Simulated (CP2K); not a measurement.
# PBE/DZVP-MOLOPT-SR-GTH (core potential) run of AlF3 (SMILES F[Al](F)F), part 2 of 2

CP2K 2026.2.

### 3 The distorted shape at the same level

qs.inp

```
&force_eval
   method Quickstep
   &dft
      basis_set_file_name BASIS_MOLOPT
      potential_file_name GTH_POTENTIALS
      charge 0
      multiplicity 1
      &qs
         method GPW
         eps_default 1.0E-10
      &end qs
      &mgrid
         cutoff 400
         rel_cutoff 50
         ngrids 4
      &end mgrid
      &poisson
         periodic NONE
         poisson_solver MULTIPOLE
      &end poisson
      &scf
         scf_guess ATOMIC
         eps_scf 1.0E-06
         max_scf 80
         added_mos 5
         &diagonalization
            algorithm STANDARD
         &end diagonalization
         &mixing
            method BROYDEN_MIXING
            alpha 0.3
            nbuffer 8
         &end mixing
      &end scf
      &xc
         &xc_functional PBE
         &end xc_functional
      &end xc
      &print
         &moments
            periodic F
            reference COM
            max_moment 1
         &end moments
         &mo ON
            energies T
            occupation_numbers T
            ndigits 6
            &each
               qs_scf 0
            &end each
            add_last NUMERIC
         &end mo
         &hirshfeld OFF
         &end hirshfeld
      &end print
   &end dft
   &subsys
      &cell
         abc [angstrom] 10 9.3 8.9
         periodic NONE
      &end cell
      &coord
         F      1.579744    -0.416345     1.405214
         Al     0.720334     0.306235     0.225044
         F     -1.440740    -0.612530    -0.450110
         F      1.301664     1.641375    -0.504996
      &end coord
      &topology
         &center_coordinates
         &end center_coordinates
      &end topology
      &kind F
         basis_set DZVP-MOLOPT-SR-GTH-q7
         potential GTH-PBE-q7
      &end kind
      &kind Al
         basis_set DZVP-MOLOPT-SR-GTH-q3
         potential GTH-PBE-q3
      &end kind
   &end subsys
&end force_eval

&global
   project qs
   run_type ENERGY
   print_level MEDIUM
&end global
```

On the command line:

```console
$ OMP_NUM_THREADS=1 cp2k.psmp -i qs.inp -o qs.out
```

Standard output:

```text
CP2K| version string:                                       CP2K version 2026.2
 CP2K| Input file name                                                    qs.inp

 GLOBAL| Basis set file name                                        BASIS_MOLOPT
 GLOBAL| Potential file name                                      GTH_POTENTIALS
 GLOBAL| Coordinate file name                                      __STD_INPUT__
 GLOBAL| Method name                                                        CP2K
 GLOBAL| Project name                                                         qs
 GLOBAL| Run type                                                         ENERGY
 GLOBAL| FFT library                                                       FFTW3
 GLOBAL| Diagonalization library                                       ScaLAPACK
 GLOBAL| Global print level                                               MEDIUM
 GLOBAL| Total number of message passing processes                             1
 GLOBAL| Number of threads for this process                                    1
 GLOBAL| CPU model name                                                  UNKNOWN

 CELL| Volume [angstrom^3]:                                           827.700000
 CELL| Vector a [angstrom]:      10.000     0.000     0.000   |a| =    10.000000
 CELL| Vector b [angstrom]:       0.000     9.300     0.000   |b| =     9.300000
 CELL| Vector c [angstrom]:       0.000     0.000     8.900   |c| =     8.900000
 CELL| Angle (b,c), alpha [degree]:                                    90.000000
 CELL| Angle (a,c), beta  [degree]:                                    90.000000
 CELL| Angle (a,b), gamma [degree]:                                    90.000000
 CELL| Numerically orthorhombic:                                             YES
 CELL| Periodicity                                                          NONE

 GENERATE|  Preliminary Number of Bonds generated:                             0
 GENERATE|  Achieved consistency in connectivity generation.

 PW_GRID| Information for grid number                                          1
 PW_GRID| Cutoff [a.u.]                                                     31.8
 PW_GRID| spherical cutoff:                                                   NO
 PW_GRID|   Bounds   1              0      49                Points:          50
 PW_GRID|   Bounds   2              0      49                Points:          50
 PW_GRID|   Bounds   3              0      49                Points:          50
 PW_GRID| Volume element (a.u.^3)  0.4468E-01     Volume (a.u.^3)      5585.5965
 PW_GRID| Grid span                                                    HALFSPACE

 DFT| Spin restricted Kohn-Sham (RKS) calculation                            RKS
 DFT| Multiplicity                                                             1
 DFT| Number of spin states                                                    1
 DFT| Charge                                                                   0
 DFT| Self-interaction correction (SIC)                                       NO
 DFT| Cutoffs: density                                              1.000000E-10
 DFT|          gradient                                             1.000000E-10
 DFT|          tau                                                  1.000000E-10
 DFT|          cutoff_smoothing_range                               0.000000E+00
 DFT| XC density smoothing                                                  NONE
 DFT| XC derivatives                                                          PW

 FUNCTIONAL| PBE:

 QS| Method:                                                                 GPW
 QS| Density plane wave grid type                        NON-SPHERICAL FULLSPACE
 QS| Number of grid levels:                                                    4
 QS| Density cutoff [a.u.]:                                                200.0
 QS| Multi grid cutoff [a.u.]: 1) grid level                               200.0
 QS|                           2) grid level                                66.7
 QS|                           3) grid level                                22.2
 QS|                           4) grid level                                 7.4
 QS| Grid level progression factor:                                          3.0
 QS| Relative density cutoff [a.u.]:                                        25.0
 QS| Interaction thresholds: eps_pgf_orb:                                1.0E-05
 QS|                         eps_filter_matrix:                          0.0E+00
 QS|                         eps_core_charge:                            1.0E-12
 QS|                         eps_rho_gspace:                             1.0E-10
 QS|                         eps_rho_rspace:                             1.0E-10
 QS|                         eps_gvg_rspace:                             1.0E-05
 QS|                         eps_ppl:                                    1.0E-02
 QS|                         eps_ppnl:                                   1.0E-07

 ATOMIC KIND INFORMATION

  1. Atomic kind: F                                     Number of atoms:       3

     Orbital Basis Set                                     DZVP-MOLOPT-SR-GTH-q7

       Number of orbital shell sets:                                           1
       Number of orbital shells:                                               5
       Number of primitive Cartesian functions:                                5
[... 109 lines left out ...]
  Step     Update method      Time    Convergence         Total energy    Change
[... 1 line left out ...]
  Decoupling Energy:                                               0.0000505930
[... 1 line left out ...]
  Decoupling Energy:                                               0.0001344616
[... 1 line left out ...]
  Decoupling Energy:                                               0.0002300484
[... 1 line left out ...]
  Decoupling Energy:                                               0.0004108432
[... 1 line left out ...]
  Decoupling Energy:                                               0.0004702789
[... 1 line left out ...]
  Decoupling Energy:                                               0.0005552784
[... 1 line left out ...]
  Decoupling Energy:                                               0.0006042735
[... 1 line left out ...]
  Decoupling Energy:                                               0.0006459841
[... 1 line left out ...]
  Decoupling Energy:                                               0.0006797697
[... 1 line left out ...]
  Decoupling Energy:                                               0.0006867171
[... 1 line left out ...]
  Decoupling Energy:                                               0.0006896884
[... 1 line left out ...]
  Decoupling Energy:                                               0.0006889330
[... 1 line left out ...]
  Decoupling Energy:                                               0.0006890212
[... 1 line left out ...]
  Decoupling Energy:                                               0.0006892378
[... 1 line left out ...]
  Decoupling Energy:                                               0.0006893507
[... 1 line left out ...]
  Decoupling Energy:                                               0.0006893524
[... 1 line left out ...]
  Decoupling Energy:                                               0.0006893425
[... 1 line left out ...]
  Decoupling Energy:                                               0.0006893507
[... 2 lines left out ...]
  *** SCF run converged in    18 steps ***

  Electronic density on regular grids:        -24.0000001043       -0.0000001043
  Core density on regular grids:               23.9999999989       -0.0000000011
  Total charge density on r-space grids:       -0.0000001054
  Total charge density g-space grids:          -0.0000001054

  Overlap energy of the core charge distribution:               0.00000000915936
  Self energy of the core charge distribution:               -198.57919400256611
  Core Hamiltonian energy:                                     55.29555444444257
  Hartree energy:                                              83.15908326744024
  Exchange-correlation energy:                                -14.74863271538599

  Total energy:                                               -74.87318899690993

 MO| EIGENVALUES AND OCCUPATION NUMBERS
 MO|
 MO|  Index      Eigenvalue [a.u.]        Eigenvalue [eV]             Occupation
 MO|      1              -1.116178             -30.372759               2.000000
 MO|      2              -1.108740             -30.170351               2.000000
 MO|      3              -0.961930             -26.175451               2.000000
[... 13 lines of this table left out ...]
 MO|     17               0.239751               6.523946               0.000000
 MO| Sum:                                                              24.000000
 MO| E(Fermi):           -0.272624 a.u.         -7.418485 eV
 MO| Band gap:            0.102271 a.u.          2.782937 eV

 !-----------------------------------------------------------------------------!
                     Mulliken Population Analysis

 #  Atom  Element  Kind  Atomic population                           Net charge
       1     F        1          7.364598                             -0.364598
       2     Al       2          1.744831                              1.255169
       3     F        1          7.526095                             -0.526095
       4     F        1          7.364476                             -0.364476
 # Total charge                             24.000000                  0.000000

 !-----------------------------------------------------------------------------!

 ELECTRIC/MAGNETIC MOMENTS
  Reference Point [Bohr]             10.37056737      8.26290025      7.88776771
  Charges
    Electronic=    -24.00000000    Core=    24.00000000    Total=     0.00000000
  Dipoles are based on the traditional operator.
  Dipole moment [Debye]
    X=  0.2459017E+01 Y=  0.1040450E+01 Z=  0.7625958E+00  Total=      2.7768423

 ENERGY| Total FORCE_EVAL ( QS ) energy [hartree]            -74.873188996909931

 MEMORY| Estimated peak process memory [MiB]                                1226

 -------------------------------------------------------------------------------
 ----                             MULTIGRID INFO                            ----
 -------------------------------------------------------------------------------
 count for grid        1:           3634          cutoff [a.u.]          200.00
 count for grid        2:           2596          cutoff [a.u.]           66.67
 count for grid        3:           1877          cutoff [a.u.]           22.22
 count for grid        4:            364          cutoff [a.u.]            7.41
 total gridlevel count  :           8471

 -------------------------------------------------------------------------------
 -                                                                             -
 -                                T I M I N G                                  -
 -                                                                             -
 -------------------------------------------------------------------------------
 SUBROUTINE                       CALLS  ASD         SELF TIME        TOTAL TIME
                                MAXIMUM       AVERAGE  MAXIMUM  AVERAGE  MAXIMUM
 CP2K                                 1  1.0    0.051    0.051   21.913   21.913
 qs_energies                          1  2.0    0.000    0.000   21.397   21.397
 scf_env_do_scf                       1  3.0    0.000    0.000   20.875   20.875
 scf_env_do_scf_inner_loop           18  4.0    0.002    0.002   20.875   20.875
 qs_ks_update_qs_env                 18  5.0    0.000    0.000   15.584   15.584
 rebuild_ks_matrix                   18  6.0    0.000    0.000   15.583   15.583
 qs_ks_build_kohn_sham_matrix        18  7.0    0.003    0.003   15.583   15.583
 qs_vxc_create                       18  8.0    0.000    0.000   12.355   12.355
 xc_vxc_pw_create                    18  9.0    0.151    0.151   12.355   12.355
 fft_wrap_pw1pw2                    329 10.1    0.007    0.007   11.642   11.642
 fft_wrap_pw1pw2_200                218 11.4    0.074    0.074   11.267   11.267
 xc_rho_set_and_dset_create          18 10.0    0.100    0.100    7.307    7.307
 fft3d_s                            330 12.0    6.544    6.544    6.555    6.555
 xc_pw_derive                       108 11.0    0.001    0.001    6.405    6.405
 xc_pw_divergence                    18 10.0    0.001    0.001    4.832    4.832
 -------------------------------------------------------------------------------

 -------------------------------------------------------------------------------
```

Wall time 22 s (1 thread of Arm Neoverse V1, shared host); peak memory 1.2 GiB.

### 4 Outcome

This closing draws on all 2 parts.

At PBE/DZVP-MOLOPT-SR-GTH (core potential):

```
                                                          quantity         value
                                         first shape: total energy  -74.98253 Eh
                                        first shape: dipole moment        0.01 D
                                          first shape: HOMO energy      -9.61 eV
                                          first shape: LUMO energy      -2.34 eV
                                        first shape: HOMO–LUMO gap       7.27 eV
                                     distorted shape: total energy  -74.87319 Eh
                                    distorted shape: dipole moment        2.78 D
                                      distorted shape: HOMO energy      -7.42 eV
                                      distorted shape: LUMO energy      -4.64 eV
                                    distorted shape: HOMO–LUMO gap       2.78 eV
energy change with the Al2–F3 bond stretched from 1.629 to 2.443 Å      2.975 eV
```

With the Al2–F3 bond stretched from 1.629 to 2.443 Å the energy rises by 2.98 eV (69 kcal/mol). The first shape isn't relaxed at this level, so the change isn't measured from a minimum.
